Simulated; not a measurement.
**BFH3P: interaction energy of a dimer with the counterpoise correction from a Python script**

How strongly do two molecules of BFH3P bind, and how much of that is basis error? Aim: the interaction energy of a dimer with the counterpoise correction, for BFH3P, run from a script.

Computed with an electronic-structure code, driven from Python. Level of theory: Hartree-Fock/def2-SVP.

**1. The system**

Bond lengths: F1–B2 1.444 Å, B2–P3 1.928 Å, B2–H4 1.181 Å, P3–H5 1.453 Å, P3–H6 1.453 Å. Angles: F1–B2–P3 120.0°, F1–B2–H4 120.0°, P3–B2–H4 120.0°, B2–P3–H5 93.7°, B2–P3–H6 93.7°, H5–P3–H6 95.0°.

The script holds or builds the structure itself.

**2. The code**

bfh3p.py reads:

```python
"""Interaction energy of two BFH3P molecules, with the counterpoise correction."""

import dft as az

BASIS_SET = "def2-SVP"
FUNCTIONAL = "hf"

FIRST = [
    ("F", (1.9333, -0.7225, -0.5949)),
    ("B", (0.8261, -0.0491, 0.0424)),
    ("P", (-0.9772, -0.383, -0.5539)),
    ("H", (1.0253, 0.706, 0.9286)),
    ("H", (-1.32, 1.0274, -0.6141)),
    ("H", (-1.4875, -0.5788, 0.792)),
]
SECOND = [
    ("F", (1.6365, -1.7593, 2.4141)),
    ("B", (2.4303, -2.4154, 3.4265)),
    ("P", (3.7245, -1.407, 4.44)),
    ("H", (2.2867, -3.5694, 3.6335)),
    ("H", (4.7782, -2.3892, 4.2524)),
    ("H", (3.2817, -1.9402, 5.7166)),
]

def energy(atoms, ghosts=()):
    molecule = az.Crystal.molecule()
    for symbol, xyz in atoms:
        molecule = molecule.atom(symbol, xyz)
    calc = (
        molecule.calculation()
        .basis(gaussian=BASIS_SET)  # the orbital basis, by name
        .functional(FUNCTIONAL)
    )
    deck = calc.input()
    if ghosts:
        deck = deck.set(az.key.basis.gaussian.ghost_atoms, [{"symbol": s, "position_ang": list(xyz)} for s, xyz in ghosts])
    return az.Session.from_dict(deck).plan().execute().report["free_energy_ev"]


def main() -> None:
    # monomers in their own basis and in the basis of the dimer
    both = energy(FIRST + SECOND)
    alone = energy(FIRST) + energy(SECOND)
    ghosted = energy(FIRST, SECOND) + energy(SECOND, FIRST)
    print(f"dimer {both:.6f} eV")
    print(f"interaction, uncorrected   {23.060548 * (both - alone):8.3f} kcal/mol")
    print(f"interaction, counterpoise  {23.060548 * (both - ghosted):8.3f} kcal/mol")
    print(f"basis-set superposition    {23.060548 * (alone - ghosted):8.3f} kcal/mol")


if __name__ == "__main__":
    main()
```

**3. What the engine is handed**

The engine receives this input (first run):

```yaml
crystal:
  periodic: [false, false, false]
  atoms:
    - { symbol: F, position_ang: [1.9333, -0.7225, -0.5949] }
    - { symbol: B, position_ang: [0.8261, -0.0491, 0.0424] }
    - { symbol: P, position_ang: [-0.9772, -0.383, -0.5539] }
    - { symbol: H, position_ang: [1.0253, 0.706, 0.9286] }
    - { symbol: H, position_ang: [-1.32, 1.0274, -0.6141] }
    - { symbol: H, position_ang: [-1.4875, -0.5788, 0.792] }
    - { symbol: F, position_ang: [1.6365, -1.7593, 2.4141] }
    - { symbol: B, position_ang: [2.4303, -2.4154, 3.4265] }
    - { symbol: P, position_ang: [3.7245, -1.407, 4.44] }
    - { symbol: H, position_ang: [2.2867, -3.5694, 3.6335] }
    - { symbol: H, position_ang: [4.7782, -2.3892, 4.2524] }
    - { symbol: H, position_ang: [3.2817, -1.9402, 5.7166] }
basis:
  gaussian:
    orbitals: def2-SVP
hamiltonian:
  xc: hf
```

**4. Running it**

Started as:

```
$ python bfh3p.py
```

Output:

```text
dimer -25384.107353 eV
interaction, uncorrected     -2.337 kcal/mol
interaction, counterpoise    -1.452 kcal/mol
basis-set superposition       0.884 kcal/mol
```

It took 4.2 s on 1 thread of Arm Neoverse V1, shared host; peak memory 0.28 GiB.

**5. Inputs of later runs**

The engine's inputs for some of the other runs:

Run 2, against run 1:

```diff
@@ -10,6 +9,0 @@
-    - { symbol: F, position_ang: [1.6365, -1.7593, 2.4141] }
-    - { symbol: B, position_ang: [2.4303, -2.4154, 3.4265] }
-    - { symbol: P, position_ang: [3.7245, -1.407, 4.44] }
-    - { symbol: H, position_ang: [2.2867, -3.5694, 3.6335] }
-    - { symbol: H, position_ang: [4.7782, -2.3892, 4.2524] }
-    - { symbol: H, position_ang: [3.2817, -1.9402, 5.7166] }
```

Run 3, against run 1:

```diff
@@ -4,6 +3,0 @@
-    - { symbol: F, position_ang: [1.9333, -0.7225, -0.5949] }
-    - { symbol: B, position_ang: [0.8261, -0.0491, 0.0424] }
-    - { symbol: P, position_ang: [-0.9772, -0.383, -0.5539] }
-    - { symbol: H, position_ang: [1.0253, 0.706, 0.9286] }
-    - { symbol: H, position_ang: [-1.32, 1.0274, -0.6141] }
-    - { symbol: H, position_ang: [-1.4875, -0.5788, 0.792] }
```

Run 4, against run 1:

```diff
@@ -10,6 +9,0 @@
-    - { symbol: F, position_ang: [1.6365, -1.7593, 2.4141] }
-    - { symbol: B, position_ang: [2.4303, -2.4154, 3.4265] }
-    - { symbol: P, position_ang: [3.7245, -1.407, 4.44] }
-    - { symbol: H, position_ang: [2.2867, -3.5694, 3.6335] }
-    - { symbol: H, position_ang: [4.7782, -2.3892, 4.2524] }
-    - { symbol: H, position_ang: [3.2817, -1.9402, 5.7166] }
@@ -18,0 +13,7 @@
+    ghost_atoms:
+      - { symbol: F, position_ang: [1.6365, -1.7593, 2.4141] }
+      - { symbol: B, position_ang: [2.4303, -2.4154, 3.4265] }
+      - { symbol: P, position_ang: [3.7245, -1.407, 4.44] }
+      - { symbol: H, position_ang: [2.2867, -3.5694, 3.6335] }
+      - { symbol: H, position_ang: [4.7782, -2.3892, 4.2524] }
+      - { symbol: H, position_ang: [3.2817, -1.9402, 5.7166] }
```

**6. The engine's runs**

One row for each of the 5 runs:

| run | system | ghost atoms | energy (eV) | SCF cycles | CPU time (s) |
| --- | --- | --- | --- | --- | --- |
| 1 | B2F2H6P2 | not set | -25384.1074 | 14 | 1.7 |
| 2 | BFH3P | not set | -12692.0030 | 12 | 0.27 |
| 3 | BFH3P | not set | -12692.0030 | 12 | 0.28 |
| 4 | BFH3P | a list of 6 | -12692.0063 | 11 | 0.71 |
| 5 | BFH3P | a list of 6 | -12692.0381 | 11 | 0.7 |

Totals carry meaning only in balanced differences at one level of theory.

**7. Outcome**

| quantity | value |
| --- | --- |
| interaction energy, uncorrected | -2.337 kcal/mol |
| interaction energy, counterpoise | -1.452 kcal/mol |
| runs compared | 5 |

In words: The counterpoise correction takes away 38 % of the apparent binding. Uncorrected it is -2.337 kcal/mol, with the counterpoise correction -1.452 kcal/mol; the difference, 0.885 kcal/mol, is the superposition error. What to keep in mind:
- The dimer is a generated trial pose of unrelaxed monomers, not a minimum, so the figure is no binding energy, and the basis set is small.
- This level lacks the dispersion part of the attraction (electrostatics and induction are there), which can decide the sign where the interaction is weak.
